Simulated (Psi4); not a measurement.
# MS0/STO-6G (IEF-PCM dichloromethane) run of SnO (tin(ii) oxide), part 2 of 2

Psi4 1.11. Earlier steps stand in the parts before.

## Step 3: The doublet cation, same level

Input file osn.xyz:

```xyz
2
OSn
O      0.000000     0.000000     0.000000
Sn     0.000000     0.000000     1.803580
```

Input file calc.py:

```python
import psi4

psi4.set_memory(1600000000)
psi4.set_num_threads(1)
psi4.core.set_output_file('output.dat', False)

with open('osn.xyz') as f:
    atoms = ''.join(f.readlines()[2:])
m = psi4.geometry('1 2\n' + atoms + 'symmetry c1')

psi4.set_options({
    'reference': 'uks',
    'scf_type': 'pk',
    'pcm': True,
})
psi4.pcm_helper("""
  Units = Angstrom
  Medium {
    SolverType = IEFPCM
    Solvent = Methylenechloride
  }
  Cavity {
    Type = GePol
    RadiiSet = UFF
    Scaling = False
    Area = 0.5
    Mode = Implicit
  }
""")

e = psi4.energy("ms0/STO-6G")
print(f'ms0/STO-6G energy: {e:.10f} Eh')
for k, v in sorted(psi4.core.scalar_variables().items()):
    print(f'{k:45s} {v:18.10f}')
```

Launch:

```
$ python calc.py
```

output.dat:

```text
PCM or DDX continuum solvation does not make use of molecular symmetry: further calculations in C1 point group.

   => Loading Basis Set <=

    Name: STO-6G
    Role: ORBITAL
    Keyword: BASIS

         ---------------------------------------------------------
                                   SCF
                              UKS Reference
                        1 Threads,   1525 MiB Core
         ---------------------------------------------------------

  ==> Geometry <==

    Molecular point group: c1
    Full point group: C_inf_v

    Geometry (in Angstrom), charge = 1, multiplicity = 2:

       Center              X                  Y                   Z               Mass
    ------------   -----------------  -----------------  -----------------  -----------------
         O            0.000000000000     0.000000000000    -1.591300969321    15.994914619570
         SN           0.000000000000     0.000000000000     0.212279030679   119.902201630000

  Running in c1 symmetry.

  Rotational constants: A = ************  B =      0.36722  C =      0.36722 [cm^-1]
  Rotational constants: A = ************  B =  11008.99147  C =  11008.99147 [MHz]
  Nuclear repulsion =  117.361516687920698

  Charge       = 1
  Multiplicity = 2
  Electrons    = 57
  Nalpha       = 29
  Nbeta        = 28

  ==> Algorithm <==

  SCF Algorithm Type is PK.
  DIIS enabled.
  MOM disabled.
  Fractional occupation disabled.
  Guess Type is SAD.
  Energy threshold   = 1.00e-06
  Density threshold  = 1.00e-06
  Integral threshold = 1.00e-12

  ==> Primary Basis <==

  Basis Set: STO-6G
    Blend: STO-6G
    Number of shells: 14
    Number of basis functions: 32
    Number of Cartesian functions: 34
    Spherical Harmonics?: true
    Max angular momentum: 2

  ==> DFT Potential <==

   => LibXC <=

    Version 7.1.2

   => Composite Functional: MGGA_MS0 <=

    MGGA_MS0 Meta-GGA XC Functional

    Deriv               =              1
    GGA                 =           TRUE
    Meta                =           TRUE

    Exchange Hybrid     =          FALSE
    MP2 Hybrid          =          FALSE

   => Exchange Functionals <=

    1.0000    XC_MGGA_X_MS0

   => Correlation Functionals <=

    1.0000   XC_GGA_C_REGTPSS

   => LibXC Density Thresholds  <==

    XC_GGA_C_REGTPSS:  1.00E-15
    XC_MGGA_X_MS0:  1.00E-15

   => Molecular Quadrature <=

    Radial Scheme          =       TREUTLER
    Pruning Scheme         =           NONE
    Nuclear Scheme         =       TREUTLER

    Blocking Scheme        =         OCTREE
    BS radius alpha        =              1
    Pruning alpha          =              1
    Radial Points          =             75
    Spherical Points       =            302
    Total Points           =          40968
    Total Blocks           =            375
    Max Points             =            255
    Max Functions          =             32
    Weights Tolerance      =       1.00E-15

  **PSI4:PCMSOLVER Interface Active**

-----------------------------------------------------------------------
   PCMSolver: An Open Source API for the Polarizable Continuum Model
                   PCMSolver undefined+0c386ac

 Source repository:
 Documentation:
 PCMSolver initialized on: Tuesday, 08 December 2026 06:36 PM
-----------------------------------------------------------------------

~~~~~~~~~~ PCMSolver ~~~~~~~~~~
Using CODATA 2010 set of constants.
Input parsing done API-side
========== Cavity
Atomic radii set:
Cavity type: GePol
Average tesserae area = 0.5 Ang^2
Solvent probe radius = 2.27 Ang
Number of spheres = 2 [initial = 2; added = 0]
Number of finite elements = 168 (0 pruned)
Number of irreducible finite elements = 168
============ Spheres list (in Angstrom)
 Sphere   on   Radius   Alpha       X            Y            Z
-------- ---- -------- ------- -----------  -----------  -----------
   1      O    1.7500   1.00     0.000000     0.000000     -1.591301
   2      Sn    2.1960   1.00     0.000000     0.000000     0.212279
========== Static solver
Solver Type: IEFPCM, isotropic
PCM matrix hermitivitized
============ Medium
Medium initialized from solvent built-in data.
Solvent name:          Methylenechloride
Static  permittivity = 8.93
Optical permittivity = 2.02
Solvent radius =       2.27 Ang
.... Inside
Green's function type: vacuum
.... Outside
Green's function type: uniform dielectric
Permittivity = 8.93

  ==> Integral Setup <==

  Using in-core PK algorithm.
   Calculation information:
      Number of atoms:                   2
      Number of AO shells:              14
      Number of primitives:             84
      Number of atomic orbitals:        34
      Number of basis functions:        32

      Integral cutoff                 1.00e-12
      Number of threads:                 1

  Performing in-core PK
  Using 279312 doubles for integral storage.
  We computed 4985 shell quartets total.
  Whereas there are 5565 unique shell quartets.

  ==> DiskJK: Disk-Based J/K Matrices <==

    J tasked:                  Yes
    K tasked:                   No
    wK tasked:                  No
    Memory [MiB]:             1076
    Schwarz Cutoff:          1E-12

  Cached 100.0% of DFT collocation blocks in 0.066 [GiB].

  Minimum eigenvalue in the overlap matrix is 3.3268044248E-01.
  Reciprocal condition number of the overlap matrix is 1.8873397680E-01.
    Using symmetric orthogonalization.

  ==> Pre-Iterations <==

  SCF Guess: Superposition of Atomic Densities via on-the-fly atomic UHF (no occupation information).

   -------------------------
    Irrep   Nso     Nmo
   -------------------------
     A         32      32
   -------------------------
    Total      32      32
   -------------------------

  ==> Iterations <==

                        Total Energy        Delta E     RMS |[F,P]|

   @UKS iter SAD: -6068.79877127810687   -6.06880e+03   0.00000e+00
   @UKS iter   1: -6070.26503193616918   -1.46626e+00   2.93653e-02 DIIS/ADIIS
   @UKS iter   2: -6069.95996620115693    3.05066e-01   1.86359e-02 DIIS/ADIIS
   @UKS iter   3: -6069.11887486410524    8.41091e-01   4.79345e-02 DIIS/ADIIS
   @UKS iter   4: -6070.44033620236769   -1.32146e+00   2.46588e-02 DIIS/ADIIS
   @UKS iter   5: -6069.82605636054905    6.14280e-01   4.00012e-02 DIIS/ADIIS
   @UKS iter   6: -6070.20362701211252   -3.77571e-01   3.31009e-02 DIIS/ADIIS
   @UKS iter   7: -6070.92242739529866   -7.18800e-01   3.97003e-03 DIIS/ADIIS
   @UKS iter   8: -6070.93743249980525   -1.50051e-02   2.83394e-04 DIIS/ADIIS
   @UKS iter   9: -6070.93765045050895   -2.17951e-04   7.09574e-04 DIIS/ADIIS
   @UKS iter  10: -6070.93821260917957   -5.62159e-04   6.02164e-05 DIIS
   @UKS iter  11: -6070.93824740681794   -3.47976e-05   5.90687e-05 DIIS
   @UKS iter  12: -6070.93826428050943   -1.68737e-05   7.31093e-05 DIIS
   @UKS iter  13: -6070.93826987385455   -5.59335e-06   7.82740e-06 DIIS
   @UKS iter  14: -6070.93826994348910   -6.96346e-08   7.21368e-07 DIIS
  Energy and wave function converged.

  ==> Post-Iterations <==

   Electrons on quadrature grid:
      Nalpha   =   28.9999964599 ; deviation = -3.540e-06
      Nbeta    =   27.9999968640 ; deviation = -3.136e-06
      Ntotal   =   56.9999933239 ; deviation = -6.676e-06

   @Spin Contamination Metric:   1.251247625E-02
   @S^2 Expected:                7.500000000E-01
   @S^2 Observed:                7.625124762E-01
   @S   Expected:                5.000000000E-01
   @S   Observed:                5.000000000E-01

    Orbital Energies [Eh]
    ---------------------

    Alpha Occupied:

       1A   -1029.100932     2A   -147.455622     3A   -141.794462
       4A   -141.794114     5A   -141.794114     6A    -26.140356
       7A    -24.911226     8A    -24.911225     9A    -24.910478
      10A    -18.994487    11A    -16.966776    12A    -16.966776
      13A    -16.966408    14A    -16.965777    15A    -16.965777
      16A     -3.910968    17A     -3.047542    18A     -3.046920
      19A     -3.046920    20A     -0.948598    21A     -0.612281
      22A     -0.607317    23A     -0.607317    24A     -0.604813
      25A     -0.604808    26A     -0.348125    27A     -0.254173
      28A     -0.247322    29A     -0.247322

    Alpha Virtual:

      30A     -0.064410    31A     -0.064410    32A      0.141576

    Beta Occupied:

       1A   -1029.100594     2A   -147.455148     3A   -141.793906
       4A   -141.793906     5A   -141.793342     6A    -26.140020
       7A    -24.910923     8A    -24.910923     9A    -24.909990
      10A    -18.986399    11A    -16.966330    12A    -16.966330
      13A    -16.965627    14A    -16.965392    15A    -16.965392
      16A     -3.909611    17A     -3.045523    18A     -3.045460
      19A     -3.045459    20A     -0.906687    21A     -0.606101
      22A     -0.606101    23A     -0.602978    24A     -0.602975
      25A     -0.601998    26A     -0.288812    27A     -0.241075
      28A     -0.241075

    Beta Virtual:

      29A     -0.169446    30A     -0.050497    31A     -0.050497
      32A      0.174692

    Final Occupation by Irrep:
              A
    DOCC [    28 ]
    SOCC [     1 ]
    NA   [    29 ]
    NB   [    28 ]

  @UKS Final Energy: -6070.93826994348910

   => Energetics <=

    Nuclear Repulsion Energy =            117.3615166879206981
    One-Electron Energy =               -8606.7686649307870539
    Two-Electron Energy =                2589.3433327466427727
    DFT Exchange-Correlation Energy =    -170.7614713817595486
    Empirical Dispersion Energy =           0.0000000000000000
    VV10 Nonlocal Energy =                  0.0000000000000000
    PCM Polarization Energy =              -0.1129830655065464
    Total Energy =                      -6070.9382699434891038

  UHF NO Occupations:
  HONO-2 :   27  A 1.9997869
  HONO-1 :   28  A 1.9941528
  HONO-0 :   29  A 1.0000000
  LUNO+0 :   30  A 0.0058472
  LUNO+1 :   31  A 0.0002131
  LUNO+2 :   32  A 0.0002131

Computation Completed

Properties will be evaluated at   0.000000,   0.000000,   0.000000 [a0]

Properties computed using the SCF density matrix

 Multipole Moments:

 ------------------------------------------------------------------------------------
     Multipole            Electronic (a.u.)      Nuclear  (a.u.)        Total (a.u.)
 ------------------------------------------------------------------------------------

 L = 1.  Multiply by 2.5417464519 to convert [e a0] to [Debye]
 Dipole X            :         -0.0000000            0.0000000           -0.0000000
 Dipole Y            :          0.0000000            0.0000000            0.0000000
 Dipole Z            :          4.9182933           -3.9995226            0.9187706
 Magnitude           :                                                    0.9187706

 ------------------------------------------------------------------------------------

	total time  =          4 seconds =       0.07 minutes
```

Standard output:

```text
ms0/STO-6G energy: -6070.9382699435 Eh
CURRENT ENERGY                                  -6070.9382699435
CURRENT REFERENCE ENERGY                        -6070.9382699435
DD SOLVATION ENERGY                                 0.0000000000
DFT FUNCTIONAL TOTAL ENERGY                     -6070.8252868780
DFT TOTAL ENERGY                                -6070.8252868780
DFT VV10 ENERGY                                     0.0000000000
DFT XC ENERGY                                    -170.7614713818
GRID ELECTRONS ALPHA                               28.9999964599
GRID ELECTRONS BETA                                27.9999968640
GRID ELECTRONS TOTAL                               56.9999933239
NUCLEAR REPULSION ENERGY                          117.3615166879
ONE-ELECTRON ENERGY                             -8606.7686649308
PCM POLARIZATION ENERGY                            -0.1129830655
PE ENERGY                                           0.0000000000
SCF ITERATION ENERGY                            -6070.9382699435
SCF ITERATIONS                                     14.0000000000
SCF TOTAL ENERGY                                -6070.9382699435
TWO-ELECTRON ENERGY                              2589.3433327466
XC GRID RADIAL POINTS                              75.0000000000
XC GRID SPHERICAL POINTS                          302.0000000000
XC GRID TOTAL POINTS                            40968.0000000000
```

It took 6.3 s on 1 thread of Intel Xeon Platinum 8488C (Sapphire Rapids), shared host; peak memory 0.28 GiB.

## Step 4: What came out

The summary covers parts 1 to 2.

At MS0/STO-6G (IEF-PCM dichloromethane):

```
                                          quantity           value
                         singlet SnO: total energy  -6071.07474 Eh
                        singlet SnO: dipole moment          1.00 D
                          singlet SnO: HOMO energy        -2.60 eV
                          singlet SnO: LUMO energy         1.41 eV
                        singlet SnO: HOMO–LUMO gap         4.01 eV
           singlet SnO: solvent term in the energy    -14.3 kJ/mol
                      doublet cation: total energy  -6070.93827 Eh
doublet cation: HOMO energy (highest over α and β)        -6.56 eV
 doublet cation: LUMO energy (lowest over α and β)        -4.61 eV
        doublet cation: solvent term in the energy   -296.6 kJ/mol
                              doublet cation: ⟨S²⟩           0.763
vertical ionisation energy (to the doublet cation)        3.714 eV
```

In words: The vertical ionisation energy comes to 3.71 eV (358 kJ/mol). The continuum is in equilibrium with both charges, so this lies below a true vertical value in solution, where the slow polarisation stays frozen. −ε(HOMO) before ionisation, 2.60 eV, is 1.11 eV below this ionisation energy. In a minimal basis such a difference can be off by several eV, whatever the method. Relativity is left out (singlet SnO) although the molecule holds a heavy atom. Relativity is left out (doublet cation) although the molecule holds a heavy atom.
